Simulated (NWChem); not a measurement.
Molecule: C4H8S; SMILES C1CCSC1

Program: NWChem. Pople sets run with spherical d functions. Each level has its own optimisation; frequencies are unscaled. Brackets give each atom's bonded neighbours. One conformer.

```
level                                 r C–C [C(CCHH)–C(CCHH)] (Å)  r C–C [C(CCHH)–C(CHHS)] (Å)  r C–H [C(CCHH)–H(C)] (Å)  r C–S (Å)  highest harmonic frequency (cm⁻¹)  lowest (cm⁻¹)  zero-point energy (kcal/mol)  dipole (D)
------------------------------------  ---------------------------  ---------------------------  ------------------------  ---------  ---------------------------------  -------------  ----------------------------  ----------
Hartree-Fock/STO-3G                                         1.543                        1.545                     1.088      1.809                               3737            114                          85.7        1.13
Hartree-Fock/3-21G                                          1.541                        1.537                     1.084      1.903                               3339            131                          76.6        2.69
Hartree-Fock/6-31G*                                         1.528                        1.530                     1.086      1.831                               3302            126                          76.8        2.30
B3LYP/6-31G*                                                1.534                        1.534                     1.097      1.855                               3133            122                          71.9        2.21
LDA (Slater exchange, VWN5)/def2-SVP                        1.516                        1.514                     1.113      1.829                               3048            116                          68.9        1.91
PBE/def2-SVP                                                1.534                        1.533                     1.111      1.851                               3054            112                          69.1        1.94
BLYP/def2-SVP                                               1.544                        1.542                     1.111      1.873                               3030            118                          68.8        1.84
PBE0/def2-SVP                                               1.524                        1.524                     1.102      1.834                               3151            117                          71.5        2.03
```
